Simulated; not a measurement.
**CaC₂: a line through a two-coordinate scan**

Method: DFT r2SCAN, scalar-relativistic, plane waves, PAW.

**1. The system as given**

Symmetry: I4/mmm, No. 139, tetragonal system. The conventional cell has a = 3.867 Å, b = 3.867 Å, c = 6.392 Å, α = 90.00°, β = 90.00°, γ = 90.00°. Ca (site symmetry 4/mmm) has 10 C at 2.57 to 2.80 Å as nearest neighbours. C (site symmetry 4mm) has 1 C at 1.25 Å as nearest neighbours.

Structure file:

```cif
data_structure
_symmetry_space_group_name_H-M 'I4/mmm'
_symmetry_Int_Tables_number 139
_cell_length_a 3.8668
_cell_length_b 3.8668
_cell_length_c 6.3925
_cell_angle_alpha 90.000
_cell_angle_beta 90.000
_cell_angle_gamma 90.000
_cell_volume 95.58
loop_
_atom_site_label
_atom_site_type_symbol
_atom_site_symmetry_multiplicity
_atom_site_Wyckoff_symbol
_atom_site_fract_x
_atom_site_fract_y
_atom_site_fract_z
_atom_site_occupancy
Ca1 Ca 2 a 0.00000 0.00000 0.00000 1
C1 C 4 e 0.50000 0.50000 0.09791 1
```

It goes back to a database entry, which need not be the stable form.

This cell was relaxed beforehand with the same method: volume 15.93 Å³/atom, gap on the mesh 1.66 eV.

**2. What is varied**

The energy is mapped over two homogeneous strains (x along [1 0 0], y along [0 1 0], z along [0 0 1] of the conventional cell).

- engineering shear strain xy: 7 values from −30 to 30 %
- equal normal strain along x and y: 7 values from −15 to 15 %

Nothing else is relaxed (fractional coordinates fixed). Energies count from the relaxed crystal. Points are written as (first, second).

**3. Grid point (−10 %, −15 %)**

File input.yaml:

```yaml
crystal:
  lattice:
    - [-1.7400546894, 1.7400546894, 3.1962387411]
    - [1.7400546894, -1.7400546894, 3.1962387411]
    - [1.5467152794, 1.5467152794, -3.1962387411]
  atoms:
    - { symbol: Ca, position: [0.0, 0.0, 0.0] }
    - { symbol: C, position: [0.5979128859, 0.5979128859, 0.0] }
    - { symbol: C, position: [0.4020871141, 0.4020871141, 0.0] }
basis:
  ecutwfc: 520.0
kpoints:
  mp_grid: { grid: [10, 10, 10] }
hamiltonian:
  xc: r2scan
scf:
  occupations: { method: gaussian, width: 0.05 }
output:
  forces: true
  stress: true
  eigenvalues: true
```

The run is started by

```sh
dft run input.yaml --threads 1 --pin off --max-ram 2048MiB --backend cpu --events-out ev --progress --plain --runs-dir out
```

What time and memory should one allow on 1 thread of Arm Neoverse V1, shared host?

About 12 s, with a peak of 0.49 GiB.
